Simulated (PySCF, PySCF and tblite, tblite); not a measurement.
**C5H10SiSn: a path driven as a shift of bonds, and NMR exchange**

How fast is a shift of bonds in C5H10SiSn (`[SiH3]C1=C[C@@H]([SnH3])C=C1`), and when do the exchanging lines merge?

Programs: PySCF 2.14.0 with density-fitted response routines of our own, and tblite 0.8.0. All values are computed, except where a source is named. Atoms count from 0 throughout.

## (1) The starting structure

17 atoms, charge 0, multiplicity 1; geometry from: force field or distance geometry start.

Bonds of the start (Å): C1–C2 1.32, C1–C6 1.46, C2–C3 1.50, C2–H10 1.09, C3–C5 1.47, C3–H11 1.10, C3–Sn4 2.15, C5–C6 1.32, C5–H15 1.08, C6–H16 1.09, Si0–C1 1.85, Si0–H7 1.49, Si0–H8 1.47, Si0–H9 1.47, Sn4–H12 1.74, Sn4–H13 1.76, Sn4–H14 1.74.

## (2) GFN2-xTB relaxation, start minimum

The job: settings as JSON, then the geometry in Å.

```
{"job": {"xc": "GFN2-xTB", "basis": "xTB", "kind": "relax"}, "charge": 0, "multiplicity": 1}
Si    -1.775100     0.966500     3.968000
C     -0.805800     0.908200     2.394600
C     -0.976600    -0.037800     1.492600
C     -0.052600     0.173500     0.328200
Sn    -1.374000     0.625900    -1.307800
C      0.675100     1.375400     0.771100
C      0.256800     1.803900     1.949500
H     -3.204300     1.293200     3.727300
H     -1.738100    -0.313600     4.686500
H     -1.270400     2.046700     4.833600
H     -1.697600    -0.860700     1.506400
H      0.578000    -0.705200     0.139900
H     -0.607500     1.614900    -2.516800
H     -2.726800     1.499200    -0.593900
H     -2.030000    -0.859600    -1.941700
H      1.459900     1.837100     0.192000
H      0.616300     2.664400     2.510400
```

The run is started by

```bash
OMP_NUM_THREADS=1 python ens_run.py task.json out
```

The driver reads the study from task.json and runs its stages one after another.

What it wrote:

```text
step      E/eV     max force
  0    -531.93682    2.336
  1    -532.02851    1.238
  2    -532.07631    0.530
  3    -532.10922    0.487
  4    -532.12789    0.366
  5    -532.14517    0.479
  6    -532.15777    0.345
  7    -532.16728    0.245
  8    -532.17247    0.223
  9    -532.17683    0.212
 10    -532.18080    0.204
 11    -532.18539    0.204
 12    -532.18939    0.165
 13    -532.19257    0.133
 14    -532.19551    0.133
 15    -532.19829    0.159
 16    -532.20032    0.113
 17    -532.20149    0.087
 18    -532.20230    0.073
 19    -532.20326    0.087
 20    -532.20443    0.088
 21    -532.20562    0.081
 22    -532.20668    0.092
 23    -532.20769    0.086
 24    -532.20871    0.094
 25    -532.20967    0.083
 26    -532.21052    0.072
 27    -532.21136    0.081
 28    -532.21238    0.102
 29    -532.21356    0.092
 30    -532.21461    0.071
 31    -532.21530    0.055
 32    -532.21572    0.050
 33    -532.21606    0.053
 34    -532.21643    0.051
 35    -532.21684    0.054
 36    -532.21719    0.052
 37    -532.21743    0.050
 38    -532.21763    0.038
 39    -532.21788    0.055
 40    -532.21822    0.063
 41    -532.21857    0.046
 42    -532.21881    0.033
 43    -532.21897    0.028
 44    -532.21914    0.035
 45    -532.21937    0.047
 46    -532.21967    0.052
 47    -532.22001    0.050
 48    -532.22039    0.052
 49    -532.22082    0.049
 50    -532.22122    0.050
 51    -532.22152    0.040
 52    -532.22170    0.032
 53    -532.22188    0.038
 54    -532.22212    0.048
 55    -532.22240    0.053
 56    -532.22264    0.037
 57    -532.22284    0.034
 58    -532.22302    0.031
 59    -532.22323    0.044
 60    -532.22342    0.047
 61    -532.22357    0.039
 62    -532.22372    0.032
 63    -532.22388    0.037
 64    -532.22405    0.040
 65    -532.22422    0.035
 66    -532.22437    0.036
 67    -532.22454    0.037
 68    -532.22473    0.043
 69    -532.22489    0.032
 70    -532.22499    0.024
 71    -532.22509    0.027
 72    -532.22522    0.034
 73    -532.22546    0.055
 74    -532.22579    0.063
 75    -532.22615    0.048
 76    -532.22641    0.043
 77    -532.22659    0.034
 78    -532.22677    0.044
 79    -532.22702    0.048
 80    -532.22733    0.041
 81    -532.22762    0.045
 82    -532.22781    0.034
 83    -532.22793    0.024
 84    -532.22801    0.024
 85    -532.22808    0.018
 86    -532.22814    0.017
 87    -532.22822    0.020
 88    -532.22828    0.020
 89    -532.22834    0.016
 90    -532.22837    0.010
 91    -532.22838    0.010
 92    -532.22839    0.009
 93    -532.22840    0.011
 94    -532.22843    0.015
 95    -532.22845    0.014
 96    -532.22847    0.009
 97    -532.22848    0.008
 98    -532.22850    0.008
 99    -532.22851    0.014
100    -532.22854    0.020
101    -532.22858    0.019
102    -532.22862    0.020
103    -532.22866    0.016
104    -532.22869    0.014
105    -532.22872    0.015
106    -532.22877    0.019
107    -532.22883    0.023
108    -532.22889    0.022
109    -532.22895    0.015
110    -532.22900    0.019
111    -532.22905    0.020
112    -532.22910    0.017
113    -532.22915    0.023
114    -532.22921    0.025
115    -532.22928    0.025
116    -532.22937    0.027
117    -532.22947    0.028
118    -532.22962    0.029
119    -532.22984    0.036
120    -532.23015    0.045
121    -532.23018    0.093
122    -532.23068    0.058
123    -532.23094    0.039
124    -532.23123    0.036
125    -532.23164    0.055
126    -532.23208    0.065
127    -532.23278    0.058
128    -532.23329    0.034
129    -532.23317    0.085
130    -532.23367    0.039
131    -532.23380    0.031
132    -532.23425    0.040
133    -532.23440    0.037
134    -532.23503    0.046
135    -532.23554    0.043
136    -532.23586    0.038
137    -532.23592    0.048
138    -532.23610    0.020
139    -532.23617    0.016
140    -532.23626    0.021
141    -532.23634    0.025
142    -532.23642    0.024
143    -532.23650    0.022
144    -532.23657    0.027
145    -532.23665    0.030
146    -532.23671    0.021
147    -532.23677    0.017
148    -532.23684    0.019
149    -532.23694    0.029
150    -532.23704    0.037
151    -532.23709    0.045
152    -532.23720    0.028
153    -532.23726    0.020
154    -532.23734    0.021
155    -532.23740    0.025
156    -532.23747    0.019
157    -532.23752    0.012
158    -532.23756    0.010
159    -532.23758    0.013
160    -532.23761    0.021
161    -532.23763    0.016
162    -532.23766    0.012
163    -532.23771    0.011
164    -532.23773    0.010
165    -532.23776    0.011
166    -532.23777    0.010
167    -532.23778    0.010
168    -532.23779    0.011
169    -532.23781    0.010
170    -532.23784    0.011
171    -532.23786    0.013
172    -532.23789    0.012
173    -532.23791    0.011
174    -532.23793    0.012
175    -532.23795    0.011
176    -532.23797    0.010
177    -532.23800    0.014
178    -532.23802    0.014
179    -532.23805    0.014
180    -532.23809    0.013
181    -532.23812    0.017
182    -532.23816    0.020
183    -532.23820    0.017
184    -532.23823    0.009
185    -532.23825    0.009
186    -532.23827    0.012
187    -532.23828    0.013
188    -532.23830    0.010
189    -532.23831    0.008
190    -532.23832    0.006
191    -532.23833    0.005
192    -532.23833    0.005
193    -532.23833    0.004
194    -532.23833    0.004
195    -532.23834    0.004
196    -532.23834    0.002
```

Gain 0.302 eV; displacement 0.48 Å root mean square.

## (3) Relaxed scan, to the middle

The job: settings as JSON, then the geometry in Å.

```
{"job": {"xc": "GFN2-xTB", "basis": "xTB", "coordinate": [["d", [4, 3], 1], ["d", [4, 5], -1]], "kind": "drive"}, "charge": 0, "multiplicity": 1}
Si    -1.781362     0.957200     4.049585
C     -0.846142     0.874021     2.428931
C     -0.819913    -0.147226     1.539579
C      0.010685     0.216450     0.382159
Sn    -1.370757     0.542509    -1.297896
C      0.549235     1.538932     0.743565
C      0.013438     1.917730     1.916846
H     -2.741559     2.065191     4.002685
H     -2.490660    -0.307239     4.253145
H     -0.835663     1.185682     5.146424
H     -1.315360    -1.096780     1.636852
H      0.732612    -0.525663     0.051471
H     -0.562050     1.110251    -2.652208
H     -2.532921     1.658365    -0.883538
H     -2.138062    -0.877094    -1.750799
H      1.258775     2.075977     0.140199
H      0.196843     2.843779     2.432902
```

What it wrote:

```text
point  coordinate     E/eV
  0     -0.636     -532.21535
  1     -0.495     -532.15124
  2     -0.346     -532.05754
  3     -0.191     -531.94242
  4     -0.001     -531.87203
```

The highest point is number 4, 7.9 kcal/mol above the first.

## (4) Relaxed scan, from the middle, back

The job: settings as JSON, then the geometry in Å.

```
{"job": {"xc": "GFN2-xTB", "basis": "xTB", "coordinate": [["d", [4, 3], 1], ["d", [4, 5], -1]], "kind": "drive"}, "charge": 0, "multiplicity": 1}
Si    -1.819810     1.111573     3.927569
C     -0.847304     0.847606     2.348641
C     -0.662865    -0.375355     1.694095
C      0.136243    -0.185748     0.572265
Sn    -1.287644     0.872843    -1.101408
C      0.478053     1.248609     0.540348
C     -0.135357     1.826472     1.645034
H     -2.774816     2.209546     3.742409
H     -2.543494    -0.122400     4.243950
H     -0.906736     1.449742     5.024595
H     -1.058931    -1.319352     2.022623
H      0.688363    -0.948944     0.049917
H     -0.966634     2.148758    -2.201880
H     -2.650081     1.224146    -0.184777
H     -1.592479    -0.460669    -2.136650
H      1.306823     1.656088    -0.013073
H     -0.055430     2.860214     1.928024
```

What it wrote:

```text
point  coordinate     E/eV
  0     -0.116     -531.89572
  1     -0.229     -531.97295
  2     -0.326     -532.04223
  3     -0.420     -532.10526
  4     -0.511     -532.16142
  5     -0.600     -532.20248
  6     -0.687     -532.22594
  7     -0.775     -532.23372
```

## (5) Relaxed scan, from the middle, on

job is that of step 4.

What it wrote:

```text
point  coordinate     E/eV
  0      0.112     -531.89013
  1      0.227     -531.96424
  2      0.324     -532.03149
  3      0.418     -532.09405
  4      0.510     -532.15045
  5      0.599     -532.19055
  6      0.687     -532.21529
  7      0.775     -532.22452
```

## (6) Nudged elastic band, leg 1

The job: settings as JSON, then the geometry in Å.

```
{"job": {"xc": "GFN2-xTB", "basis": "xTB", "kind": "neb"}, "charge": 0, "multiplicity": 1}
Si    -1.778082     0.961478     4.052133
C     -0.847129     0.870404     2.429394
C     -0.839138    -0.146819     1.535225
C     -0.006344     0.209661     0.377095
Sn    -1.381517     0.559519    -1.303010
C      0.552956     1.522500     0.742788
C      0.026432     1.903723     1.919431
H     -2.790968     2.020086     3.976512
H     -2.425552    -0.327650     4.302010
H     -0.837739     1.270430     5.133687
H     -1.348670    -1.089267     1.628984
H      0.704973    -0.541367     0.043463
H     -0.563031     1.128216    -2.651027
H     -2.535788     1.682996    -0.887326
H     -2.160111    -0.850085    -1.767681
H      1.268815     2.051704     0.139758
H      0.225836     2.823995     2.440039
```

What it wrote:

```text
image   E - E0 / eV
  0       0.0000
  1       0.0577
  2       0.3696
  3       0.1196
  4       0.0300
  5       0.0077
  6      -0.0002
```

The highest point is number 2, 8.5 kcal/mol above the first.

## (7) Saddle search, leg 1

The job: settings as JSON, then the geometry in Å.

```
{"job": {"xc": "GFN2-xTB", "basis": "xTB", "kind": "saddle"}, "charge": 0, "multiplicity": 1}
Si    -0.949496     0.303708     2.631372
C      0.019785     0.013187     1.055176
C      0.192232    -1.213361     0.397244
C      0.994496    -1.032154    -0.718547
Sn    -0.417692     0.061286    -2.405937
C      1.335457     0.402692    -0.762958
C      0.735473     0.984658     0.351756
H     -1.890182     1.410984     2.427534
H     -1.689183    -0.915249     2.964686
H     -0.031243     0.644804     3.723173
H     -0.228396    -2.149703     0.716444
H      1.536887    -1.794579    -1.250676
H     -0.159409     1.422356    -3.412530
H     -1.830132     0.247446    -1.517789
H     -0.628319    -1.213081    -3.533769
H      2.168254     0.813191    -1.309344
H      0.841466     2.013815     0.644165
```

What it wrote:

```text
step      E/eV     max force
  0    -531.86851   0.0512
  1    -531.87167   0.0243
  2    -531.87243   0.0406
  3    -531.87190   0.1136
  4    -531.87266   0.0079
  5    -531.87276   0.0052
  6    -531.87288   0.0390
  7    -531.87285   0.0094
  8    -531.87294   0.0117
  9    -531.87302   0.0133
 10    -531.87312   0.0140
 11    -531.87322   0.0073
 12    -531.87331   0.0214
 13    -531.87342   0.0258
 14    -531.87354   0.0148
 15    -531.87363   0.0250
 16    -531.87377   0.0139
 17    -531.87384   0.0197
 18    -531.87391   0.0152
 19    -531.87397   0.0139
 20    -531.87403   0.0141
 21    -531.87409   0.0110
 22    -531.87411   0.0087
 23    -531.87414   0.0105
 24    -531.87416   0.0057
 25    -531.87417   0.0068
 26    -531.87418   0.0041
lowest wavenumbers (cm-1): -258.7 33.8 66.8 160.1 174.3 200.0
```

Point group Cs; 1 imaginary mode, 259i cm⁻¹, carried by C5, C3, C6, C2. Steps downhill from it reached both ends.

## (8) DFT refinement, start: B3LYP-D3(BJ)/def2-SVP

The job: settings as JSON, then the geometry in Å.

```
{"job": {"xc": "B3LYP", "basis": "def2-SVP", "kind": "refine"}, "charge": 0, "multiplicity": 1}
Si    -1.781362     0.957200     4.049585
C     -0.846142     0.874021     2.428931
C     -0.819913    -0.147226     1.539579
C      0.010685     0.216450     0.382159
Sn    -1.370757     0.542509    -1.297896
C      0.549235     1.538932     0.743565
C      0.013438     1.917730     1.916846
H     -2.741559     2.065191     4.002685
H     -2.490660    -0.307239     4.253145
H     -0.835663     1.185682     5.146424
H     -1.315360    -1.096780     1.636852
H      0.732612    -0.525663     0.051471
H     -0.562050     1.110251    -2.652208
H     -2.532921     1.658365    -0.883538
H     -2.138062    -0.877094    -1.750799
H      1.258775     2.075977     0.140199
H      0.196843     2.843779     2.432902
```

What it wrote:

```text
step      E/eV     max force
  0    -19052.34560   0.9860
  1    -19052.48069   0.5361
  2    -19052.51113   0.1900
  3    -19052.51402   0.0825
  4    -19052.51366   0.0801
  5    -19052.51448   0.0296
  6    -19052.51445   0.0286
  7    -19052.51455   0.0054
```

Run time: 3.3 min. Hardware: 1 thread of Intel Xeon Platinum 8375C at 2.90GHz, shared host; peak memory 0.71 GiB.

Gain 0.169 eV; displacement 0.10 Å root mean square.

**DFT refinement, saddle of leg 1: B3LYP-D3(BJ)/def2-SVP**

The job: settings as JSON, then the geometry in Å.

```
{"job": {"xc": "B3LYP", "basis": "def2-SVP", "kind": "refine"}, "charge": 0, "multiplicity": 1}
Si    -0.968471     0.277729     2.613478
C      0.024447    -0.021756     1.053921
C      0.120312    -1.232873     0.358942
C      0.936681    -1.066120    -0.753271
Sn    -0.399726     0.159236    -2.389157
C      1.387454     0.338477    -0.735290
C      0.812279     0.923214     0.386632
H     -2.310420     0.761546     2.262704
H     -1.086111    -0.978576     3.357749
H     -0.289868     1.285907     3.431750
H     -0.345135    -2.156052     0.653405
H      1.431426    -1.851315    -1.299400
H      0.012674     1.450558    -3.441694
H     -1.739116     0.576063    -1.463294
H     -0.806229    -1.105276    -3.475972
H      2.250940     0.701561    -1.266464
H      0.968864     1.937675     0.705962
```

What it wrote:

```text
step      E/eV     max force
  0    -19052.04000   0.9042
  1    -19052.17069   0.3007
  2    -19052.16100   0.3571
  3    -19052.17696   0.1612
  4    -19052.17272   0.1674
  5    -19052.18300   0.0598
  6    -19052.18376   0.0261
  7    -19052.18289   0.0866
  8    -19052.18391   0.0139
```

Wall time 3.7 min (1 thread of Intel Xeon Platinum 8375C at 2.90GHz, shared host); peak memory 0.7 GiB.

Gain 0.144 eV; displacement 0.08 Å root mean square.

## (9) Shieldings, start: PBE0/def2-TZVP+pcSseg-1

The job: settings as JSON, then the geometry in Å.

```
{"job": {"kind": "nmr", "xc": "PBE0", "basis": {"default": "pcSseg-1", "Sn": "def2-TZVP"}, "pop": false}, "charge": 0, "multiplicity": 1}
Si    -1.819114     0.953669     3.990306
C     -0.811756     0.883382     2.420355
C     -0.767707    -0.176829     1.543835
C      0.072081     0.183775     0.381499
Sn    -1.413074     0.571611    -1.244035
C      0.610184     1.523289     0.710422
C      0.053515     1.933557     1.888750
H     -2.853385     2.030717     3.928913
H     -2.504305    -0.356408     4.190561
H     -0.953421     1.235805     5.174667
H     -1.284365    -1.131475     1.656157
H      0.743555    -0.574497    -0.046769
H     -0.560904     1.140838    -2.628635
H     -2.510525     1.742527    -0.648948
H     -2.205406    -0.908353    -1.631280
H      1.311968     2.079604     0.087897
H      0.219795     2.900876     2.366209
```

What it wrote:

```text
coarse grid: 65064 points
cycle   1  E = -698.1148555691  dE = -3.449e+01  |g| = 2.816e+00  |ddm| = 3.133e+01
cycle   2  E = -658.2887445452  dE =  3.983e+01  |g| = 1.119e+01  |ddm| = 2.656e+01
cycle   3  E = -699.7998454523  dE = -4.151e+01  |g| = 6.505e-01  |ddm| = 2.555e+01
cycle   4  E = -699.8587638458  dE = -5.892e-02  |g| = 3.054e-01  |ddm| = 1.107e+00
cycle   5  E = -699.8841702907  dE = -2.541e-02  |g| = 1.088e-01  |ddm| = 4.770e-01
cycle   6  E = -699.8870257524  dE = -2.855e-03  |g| = 4.231e-02  |ddm| = 1.580e-01
cycle   7  E = -699.8874186159  dE = -3.929e-04  |g| = 1.571e-02  |ddm| = 5.184e-02
cycle   8  E = -699.8874781230  dE = -5.951e-05  |g| = 4.905e-03  |ddm| = 1.747e-02
cycle   9  E = -699.8874837995  dE = -5.676e-06  |g| = 6.825e-04  |ddm| = 4.473e-03
final grid: 135736 points
cycle  10  E = -699.8874480175  dE = -3.074e-08  |g| = 9.696e-04  |ddm| = 3.526e-03
cycle  11  E = -699.8874475169  dE =  5.006e-07  |g| = 1.685e-03  |ddm| = 2.461e-03
cycle  12  E = -699.8874482522  dE = -7.353e-07  |g| = 1.752e-04  |ddm| = 1.639e-03
cycle  13  E = -699.8874482599  dE = -7.670e-09  |g| = 2.770e-05  |ddm| = 1.817e-04
cycle  14  E = -699.8874482601  dE = -1.814e-10  |g| = 8.920e-06  |ddm| = 3.574e-05
converged SCF energy = -699.8874482601

GIAO shielding tensors (ppm)
atom      isotropic    diamagn.    paramagn.     s11        s22        s33       span
  0 Si     428.429     879.014    -450.585    392.864    423.670    468.753     75.890
  1 C       48.529     259.049    -210.520    -42.020     23.900    163.707    205.728
  2 C       31.909     254.988    -223.080    -79.622     29.734    145.614    225.236
  3 C      126.591     243.155    -116.564     95.319    135.385    149.069     53.750
  4 Sn         nan         nan         nan        nan        nan        nan        nan
  5 C       44.609     253.859    -209.250    -57.501     37.237    154.091    211.592
  6 C       43.456     254.884    -211.429    -54.205     40.228    144.343    198.548
  7 H       26.872      26.777       0.095     23.729     25.065     31.823      8.094
  8 H       26.935      26.913       0.022     23.055     26.428     31.322      8.267
  9 H       26.796      26.466       0.330     23.316     24.919     32.154      8.838
 10 H       24.047      33.510      -9.462     21.814     22.304     28.024      6.210
 11 H       26.976      30.409      -3.432     23.291     24.001     33.637     10.347
 12 H       25.994      28.299      -2.305     18.288     19.887     39.807     21.519
 13 H       27.817      28.601      -0.785     19.457     23.725     40.268     20.812
 14 H       25.964      28.452      -2.488     18.276     19.959     39.657     21.381
 15 H       24.308      31.727      -7.419     21.986     23.555     27.383      5.397
 16 H       24.234      31.788      -7.554     21.819     23.872     27.011      5.192
```

It took 41 s on 1 thread of Intel Xeon Platinum 8375C at 2.90GHz, shared host; peak memory 0.99 GiB.

This run: HOMO -6.53 eV, LUMO -1.07 eV; dipole 1.82 D.

(Part 1 of 2 ends here.)
